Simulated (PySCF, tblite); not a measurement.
# C₃H₄F₄: bond homolysis, part 2 of 4

tblite 0.8.0 and PySCF 2.14.0. Atoms count from 0. The steps go on from the part before.

## 9. Single point (C2HF4 radical): M06-2X/def2-TZVP

Geometry: PBE0-D3(BJ)/def2-SVP.

Job settings and geometry (Å):

```
{"job": {"kind": "sp", "xc": "M06-2X", "basis": "def2-TZVP", "grid": 3}, "charge": 0, "multiplicity": 2}
C     -0.066022    -0.142857     0.042707
F      0.605403     0.424926     1.022155
C     -1.354270     0.506817    -0.321133
F     -1.859578    -0.098289    -1.394851
F     -2.263413     0.422606     0.660152
F     -1.190978     1.800845    -0.589941
H      0.104465    -1.209984    -0.119278
```

Log:

```text
coarse grid: 34032 points
cycle   1  E = -475.9962412845  dE =  1.101e+00  |g| = 6.836e-01  |ddm| = 1.577e+00
cycle   2  E = -475.9453329774  dE =  5.091e-02  |g| = 8.567e-01  |ddm| = 6.948e-01
cycle   3  E = -476.1620046565  dE = -2.167e-01  |g| = 5.101e-02  |ddm| = 3.384e-01
cycle   4  E = -476.1628799047  dE = -8.752e-04  |g| = 2.465e-02  |ddm| = 3.859e-02
cycle   5  E = -476.1631246990  dE = -2.448e-04  |g| = 1.018e-02  |ddm| = 1.927e-02
cycle   6  E = -476.1631708193  dE = -4.612e-05  |g| = 2.969e-03  |ddm| = 7.462e-03
cycle   7  E = -476.1631807944  dE = -9.975e-06  |g| = 1.010e-03  |ddm| = 4.383e-03
final grid: 95096 points
cycle   8  E = -476.1637157369  dE = -1.042e-05  |g| = 1.682e-03  |ddm| = 8.789e-03
cycle   9  E = -476.1637164287  dE = -6.918e-07  |g| = 1.254e-03  |ddm| = 1.672e-03
cycle  10  E = -476.1637168649  dE = -4.362e-07  |g| = 2.842e-04  |ddm| = 6.134e-04
cycle  11  E = -476.1637169159  dE = -5.096e-08  |g| = 1.526e-04  |ddm| = 2.717e-04
cycle  12  E = -476.1637169347  dE = -1.888e-08  |g| = 3.978e-05  |ddm| = 1.686e-04
cycle  13  E = -476.1637169367  dE = -2.007e-09  |g| = 1.641e-05  |ddm| = 6.998e-05
converged SCF energy = -476.1637169367
```

It took 22 s on 1 thread of Arm Neoverse V2, shared host.

## 10. Geometry optimisation with GFN2-xTB

This step treats C₃H₄F₃ radical, labelled `C[CH]C(F)(F)F` (the label fixes atoms and charge, not where charge and spin sit).

Job settings and geometry (Å):

```
{"job": {"kind": "relax", "xc": "GFN2-xTB", "basis": "xTB"}, "charge": 0, "multiplicity": 2}
C      1.247300    -0.413600     0.185600
C     -0.264900    -0.324000     0.411400
C     -0.951600     0.585000    -0.538500
F     -0.837300     0.140000    -1.808200
F     -2.270800     0.665800    -0.256800
F     -0.480300     1.825000    -0.518700
H      1.680500     0.596100     0.284000
H      1.701500    -1.073000     0.930900
H      1.448900    -0.794700    -0.819600
H     -0.739200    -1.326000     0.335100
```

Log:

```text
step      E/eV     max force
  0    -614.45633    2.722
  1    -614.58218    1.347
  2    -614.62937    0.552
  3    -614.64644    0.489
  4    -614.66521    0.401
  5    -614.68253    0.531
  6    -614.70801    0.508
  7    -614.72992    0.581
  8    -614.74985    0.442
  9    -614.76270    0.288
 10    -614.77030    0.224
 11    -614.77436    0.151
 12    -614.77661    0.108
 13    -614.77805    0.105
 14    -614.77875    0.090
 15    -614.77913    0.074
 16    -614.77942    0.059
 17    -614.77987    0.046
 18    -614.78002    0.032
 19    -614.78014    0.030
 20    -614.78023    0.029
 21    -614.78035    0.031
 22    -614.78045    0.028
 23    -614.78052    0.020
 24    -614.78058    0.023
 25    -614.78065    0.030
 26    -614.78073    0.026
 27    -614.78078    0.018
 28    -614.78081    0.012
 29    -614.78082    0.012
 30    -614.78083    0.009
```

The steps of the relaxation:

```csv
step,energy from step 0 (eV),largest force (eV/Å)
0,0.0000,2.7218
1,-0.1259,1.3469
2,-0.1730,0.5523
3,-0.1901,0.4895
4,-0.2089,0.4011
5,-0.2262,0.5313
6,-0.2517,0.5084
7,-0.2736,0.5808
8,-0.2935,0.4421
9,-0.3064,0.2880
10,-0.3140,0.2239
11,-0.3180,0.1513
12,-0.3203,0.1081
13,-0.3217,0.1054
14,-0.3224,0.0900
15,-0.3228,0.0744
16,-0.3231,0.0591
17,-0.3235,0.0462
18,-0.3237,0.0318
19,-0.3238,0.0301
20,-0.3239,0.0291
21,-0.3240,0.0308
22,-0.3241,0.0281
23,-0.3242,0.0200
24,-0.3243,0.0228
25,-0.3243,0.0304
26,-0.3244,0.0264
27,-0.3245,0.0181
28,-0.3245,0.0120
29,-0.3245,0.0122
30,-0.3245,0.0094
```

Distances of close pairs at the start and the end, largest changes first:

| bond | before (Å) | after (Å) | change (Å) |
| --- | --- | --- | --- |
| C0–C1 | 1.532 | 1.468 | -0.064 |
| C1–H9 | 1.111 | 1.074 | -0.037 |
| C2–F5 | 1.327 | 1.348 | +0.021 |
| C2–F3 | 1.350 | 1.365 | +0.014 |
| C0–H6 | 1.103 | 1.092 | -0.011 |
| C2–F4 | 1.351 | 1.341 | -0.010 |
| C1–C2 | 1.483 | 1.473 | -0.010 |
| C0–H7 | 1.094 | 1.086 | -0.008 |

The final coordinates are the input of the step that follows.

## 11. Infrared spectrum with GFN2-xTB

Job settings and geometry (Å):

```
{"job": {"kind": "ir", "xc": "GFN2-xTB", "basis": "xTB"}, "charge": 0, "multiplicity": 2}
C      1.254672    -0.433542     0.175083
C     -0.213030    -0.452446     0.175353
C     -0.965070     0.555336    -0.592217
F     -0.972882     0.308418    -1.934270
F     -2.254958     0.623769    -0.232082
F     -0.460106     1.799957    -0.475794
H      1.628708     0.584774     0.299988
H      1.651835    -1.076468     0.955038
H      1.648926    -0.784670    -0.787518
H     -0.784094    -1.244708     0.621615
```

Log:

```text
mode    cm-1     km/mol
  1      28.1      0.73
  2      34.9      3.35
  3     208.5      2.53
  4     282.8      8.30
  5     384.5      7.39
  6     406.6      1.88
  7     499.3     18.65
  8     518.8     23.30
  9     573.6     20.63
 10     792.7     10.61
 11     928.3    327.20
 12     968.6      8.09
 13     989.5    154.73
 14    1082.4    215.27
 15    1140.3     74.28
 16    1169.1     81.28
 17    1329.7     33.86
 18    1375.6     31.06
 19    1427.4     14.86
 20    1445.2     12.70
 21    2886.6      1.23
 22    2982.5      2.10
 23    3054.8      8.81
 24    3151.0      1.90
ZPE 165.448  H(298)-E 186.609  G(298)-E 82.242 kJ/mol  S 350.05 J/(mol K)
```

The strongest bands and the atoms that carry them (share of the mass-weighted mode):

```
cm⁻¹  km/mol                               atoms
 519    23.3  F3 26 %, C1 25 %, F5 20 %, F4 13 %
 928   327.2                    C2 71 %, F3 15 %
 990   154.7  C2 31 %, H9 20 %, H7 18 %, F5 13 %
1082   215.3           C2 53 %, F4 16 %, H7 12 %
1140    74.3  C1 31 %, C2 24 %, C0 20 %, H6 12 %
1169    81.3                    H9 54 %, C2 28 %
1330    33.9           C1 53 %, C2 16 %, H9 14 %
1376    31.1  H8 34 %, H6 30 %, H7 19 %, C0 16 %
```

## 12. Optimising the geometry at PBE0-D3(BJ)/def2-SVP

This step treats C3H4F3 radical, labelled `C[CH]C(F)(F)F` (the label fixes atoms and charge, not where charge and spin sit).

Settings changed since step 11:

```diff
@@ -1,2 +1,2 @@
-{"job": {"kind": "ir", "xc": "GFN2-xTB", "basis": "xTB"}, "charge": 0, "multiplicity": 2}
+{"job": {"xc": "PBE0", "basis": "def2-SVP", "d3": "d3bj", "grid": 1, "kind": "geom"}, "charge": 0, "multiplicity": 2}
 C      1.254672    -0.433542     0.175083
```

Log:

```text
step   0  E = -415.48096003  max force = 0.018099
step   1  E = -415.48190606  max force = 0.012038
step   2  E = -415.48214514  max force = 0.003797
step   3  E = -415.48220748  max force = 0.001298
step   4  E = -415.48225134  max force = 0.001571
step   5  E = -415.48228949  max force = 0.000476
step   6  E = -415.48237039  max force = 0.001541
step   7  E = -415.48231957  max force = 0.004102
step   8  E = -415.48247388  max force = 0.001757
step   9  E = -415.48249823  max force = 0.000717
step  10  E = -415.48253154  max force = 0.000867
step  11  E = -415.48254283  max force = 0.001223
step  12  E = -415.48255201  max force = 0.000948
step  13  E = -415.48255483  max force = 0.000381
optimisation converged
```

Wall time 60 s (1 thread of Arm Neoverse V2, shared host).

Relaxation path: (the energy doesn't fall at every step)

```
step  energy from step 0 (eV)  largest force component (eV/Å)
   0                   0.0000                          0.9307
   1                  -0.0257                          0.6190
   2                  -0.0322                          0.1952
   3                  -0.0339                          0.0667
   4                  -0.0351                          0.0808
   5                  -0.0362                          0.0245
   6                  -0.0384                          0.0792
   7                  -0.0370                          0.2109
   8                  -0.0412                          0.0903
   9                  -0.0419                          0.0369
  10                  -0.0428                          0.0446
  11                  -0.0431                          0.0629
  12                  -0.0433                          0.0487
  13                  -0.0434                          0.0196
```

Close pairs (by a distance rule), those that changed most:

| bond | before (Å) | after (Å) | change (Å) |
| --- | --- | --- | --- |
| C1–H9 | 1.074 | 1.092 | +0.018 |
| C2–F3 | 1.365 | 1.347 | -0.018 |
| C0–H7 | 1.086 | 1.098 | +0.012 |
| C0–C1 | 1.468 | 1.478 | +0.010 |
| C0–H8 | 1.098 | 1.108 | +0.010 |
| C0–H6 | 1.092 | 1.102 | +0.010 |
| C1–C2 | 1.473 | 1.482 | +0.009 |
| C2–F5 | 1.348 | 1.341 | -0.008 |

The next job starts from the end point, and lists it.

```
                         at the end point                value
  point group (found at 0.08 Å tolerance)                   C1
rotational constants (GHz, main isotopes)  5.395, 2.762, 2.723
                        dipole moment (D)                 2.37
                                     ⟨S²⟩                0.754
```

## 13. Single point (C3H4F3 radical, C[CH]C(F)(F)F): M06-2X/def2-TZVP

Geometry: PBE0-D3(BJ)/def2-SVP.

Job settings and geometry (Å):

```
{"job": {"kind": "sp", "xc": "M06-2X", "basis": "def2-TZVP", "grid": 3}, "charge": 0, "multiplicity": 2}
C      1.302016    -0.320963     0.120280
C     -0.168047    -0.397558     0.252168
C     -1.042338     0.465228    -0.576519
F     -1.074574     0.057539    -1.860032
F     -2.301356     0.462435    -0.133683
F     -0.616033     1.736150    -0.593855
H      1.642317     0.725968     0.081428
H      1.808581    -0.829032     0.951995
H      1.645734    -0.799238    -0.818174
H     -0.664931    -1.213306     0.781644
```

Log:

```text
coarse grid: 41328 points
cycle   1  E = -416.0948366011  dE =  9.492e-01  |g| = 6.172e-01  |ddm| = 1.724e+00
cycle   2  E = -416.0713266031  dE =  2.351e-02  |g| = 7.389e-01  |ddm| = 6.290e-01
cycle   3  E = -416.2308985325  dE = -1.596e-01  |g| = 3.624e-02  |ddm| = 3.023e-01
cycle   4  E = -416.2315762632  dE = -6.777e-04  |g| = 1.963e-02  |ddm| = 4.111e-02
cycle   5  E = -416.2317789863  dE = -2.027e-04  |g| = 5.283e-03  |ddm| = 1.804e-02
cycle   6  E = -416.2318051281  dE = -2.614e-05  |g| = 2.088e-03  |ddm| = 7.448e-03
cycle   7  E = -416.2318086804  dE = -3.552e-06  |g| = 9.253e-04  |ddm| = 2.747e-03
final grid: 124376 points
cycle   8  E = -416.2325749298  dE = -1.029e-05  |g| = 1.819e-03  |ddm| = 1.046e-02
cycle   9  E = -416.2325753920  dE = -4.622e-07  |g| = 1.565e-03  |ddm| = 2.033e-03
cycle  10  E = -416.2325760849  dE = -6.929e-07  |g| = 2.432e-04  |ddm| = 9.103e-04
cycle  11  E = -416.2325761083  dE = -2.340e-08  |g| = 1.109e-04  |ddm| = 2.122e-04
cycle  12  E = -416.2325761154  dE = -7.033e-09  |g| = 2.378e-05  |ddm| = 1.198e-04
converged SCF energy = -416.2325761154
```

Wall time 29 s (1 thread of Arm Neoverse V2, shared host).

## 14. Optimising the geometry with GFN2-xTB

This step treats C3H4F3 radical, labelled `C[C@@H](F)[C](F)F` (the label fixes atoms and charge, not where charge and spin sit).

Job settings and geometry (Å):

```
{"job": {"kind": "relax", "xc": "GFN2-xTB", "basis": "xTB"}, "charge": 0, "multiplicity": 2}
C      1.247300    -0.413600     0.185600
C     -0.264900    -0.324000     0.411400
F     -0.487600     0.128000     1.700200
C     -0.971600     0.607200    -0.562300
F     -2.270800     0.665800    -0.256800
F     -0.480300     1.825000    -0.518700
H      1.680500     0.596100     0.284000
H      1.701500    -1.073000     0.930900
H      1.448900    -0.794700    -0.819600
H     -0.739200    -1.326000     0.335100
```

Log:

```text
step      E/eV     max force
  0    -614.27211    1.603
  1    -614.33808    1.057
  2    -614.37325    0.567
  3    -614.38583    0.338
  4    -614.39672    0.438
  5    -614.40770    0.459
  6    -614.41848    0.360
  7    -614.42628    0.251
  8    -614.43221    0.229
  9    -614.43625    0.167
 10    -614.43799    0.119
 11    -614.43909    0.098
 12    -614.44019    0.079
 13    -614.44104    0.092
 14    -614.44164    0.073
 15    -614.44207    0.057
 16    -614.44247    0.053
 17    -614.44284    0.046
 18    -614.44312    0.050
 19    -614.44336    0.049
 20    -614.44364    0.047
 21    -614.44393    0.044
 22    -614.44417    0.040
 23    -614.44431    0.032
 24    -614.44440    0.029
 25    -614.44449    0.030
 26    -614.44456    0.024
 27    -614.44464    0.022
 28    -614.44470    0.021
 29    -614.44476    0.019
 30    -614.44480    0.019
 31    -614.44484    0.020
 32    -614.44488    0.019
 33    -614.44493    0.021
 34    -614.44501    0.025
 35    -614.44509    0.028
 36    -614.44518    0.029
 37    -614.44527    0.029
 38    -614.44537    0.027
 39    -614.44547    0.031
 40    -614.44559    0.026
 41    -614.44569    0.025
 42    -614.44577    0.021
 43    -614.44582    0.014
 44    -614.44585    0.013
 45    -614.44586    0.013
 46    -614.44588    0.012
 47    -614.44590    0.011
 48    -614.44591    0.007
```

The steps of the relaxation: (not every step is listed)

```
step  energy from step 0 (eV)  largest force (eV/Å)
   0                   0.0000                1.6029
   1                  -0.0660                1.0569
   2                  -0.1011                0.5674
   3                  -0.1137                0.3378
   4                  -0.1246                0.4382
   5                  -0.1356                0.4591
   6                  -0.1464                0.3596
   7                  -0.1542                0.2512
   8                  -0.1601                0.2292
  11                  -0.1670                0.0979
  14                  -0.1695                0.0731
  17                  -0.1707                0.0455
  20                  -0.1715                0.0472
  23                  -0.1722                0.0324
  26                  -0.1725                0.0242
  29                  -0.1726                0.0193
  32                  -0.1728                0.0191
  35                  -0.1730                0.0281
  38                  -0.1733                0.0272
  41                  -0.1736                0.0248
  43                  -0.1737                0.0137
  44                  -0.1737                0.0132
  45                  -0.1738                0.0126
  46                  -0.1738                0.0122
  47                  -0.1738                0.0111
  48                  -0.1738                0.0071
```

Close pairs (by a distance rule), those that changed most:

```
 bond  before (Å)  after (Å)  change (Å)
C1–C3       1.521      1.484      -0.038
C1–F2       1.384      1.404      +0.020
C3–F5       1.314      1.333      +0.019
C0–H6       1.103      1.087      -0.016
C1–H9       1.111      1.097      -0.014
C0–C1       1.532      1.520      -0.011
C0–H8       1.094      1.086      -0.008
C0–H7       1.094      1.086      -0.008
```

The final coordinates are the input of the step that follows.

## 15. Harmonic vibrations with GFN2-xTB

Job settings and geometry (Å):

```
{"job": {"kind": "ir", "xc": "GFN2-xTB", "basis": "xTB"}, "charge": 0, "multiplicity": 2}
C      1.231967    -0.405958     0.171616
C     -0.255929    -0.325395     0.473255
F     -0.417640     0.060888     1.813512
C     -0.947215     0.634215    -0.422931
F     -2.278989     0.620526    -0.505288
F     -0.489112     1.880337    -0.540981
H      1.681877     0.579338     0.265640
H      1.708780    -1.078879     0.878689
H      1.384699    -0.775213    -0.837737
H     -0.754687    -1.299135     0.393998
```

Log:

```text
mode    cm-1     km/mol
  1      53.0      1.15
  2     161.6      2.65
  3     186.4      0.33
  4     211.3      1.47
  5     330.4      3.02
  6     442.5     19.28
  7     489.9      7.89
  8     587.8     22.94
  9     787.1     23.26
 10     818.3     61.27
 11    1011.4     49.86
 12    1060.6     49.37
 13    1108.5     28.25
 14    1176.4    171.08
 15    1249.2     38.44
 16    1268.7     69.29
 17    1314.3     34.55
 18    1396.5     12.85
 19    1462.2      7.53
 20    1476.0      9.10
 21    2930.8     13.64
 22    3054.6      6.10
 23    3061.2      5.56
 24    3064.7     10.96
ZPE 171.685  H(298)-E 191.966  G(298)-E 89.419 kJ/mol  S 343.95 J/(mol K)
```

Which atoms move in the most intense modes:

| cm⁻¹ | km/mol | atoms |
| --- | --- | --- |
| 818 | 61.3 | F2 38 %, C1 35 %, H8 12 % |
| 1011 | 49.9 | H9 31 %, C1 17 %, C0 14 %, H7 13 % |
| 1061 | 49.4 | H8 30 %, H7 20 %, C0 18 %, C1 18 % |
| 1108 | 28.2 | C1 41 %, C0 24 %, H6 22 % |
| 1176 | 171.1 | C3 51 %, F4 18 %, H9 11 % |
| 1249 | 38.4 | H9 54 %, C3 22 % |
| 1269 | 69.3 | H9 68 %, C3 23 % |
| 1314 | 34.5 | C3 41 %, C1 30 %, H9 14 % |

(Continued in part 3 of 4.)
